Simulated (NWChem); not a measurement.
```csv
,SMILES,formula,geometry optimised at
A,CC[SeH],C2H6Se,PBE0/def2-SVP
B,C#C/C=N/C#N,C4H2N2,PBE0/def2-SVP
C,FB[SeH],BH2SeF,PBE0/def2-SVP
D,C=CCN,C3H7N,B3LYP/6-31G* (spherical d)
```

**Question.** Rank by dipole moment, lowest first, as NWChem gives it at PBE/6-31G*. Flexible species stand in one conformer each, which need not be the lowest.

**Answer.** C (1.08 D), D (1.33 D), A (1.72 D), B (5.17 D)
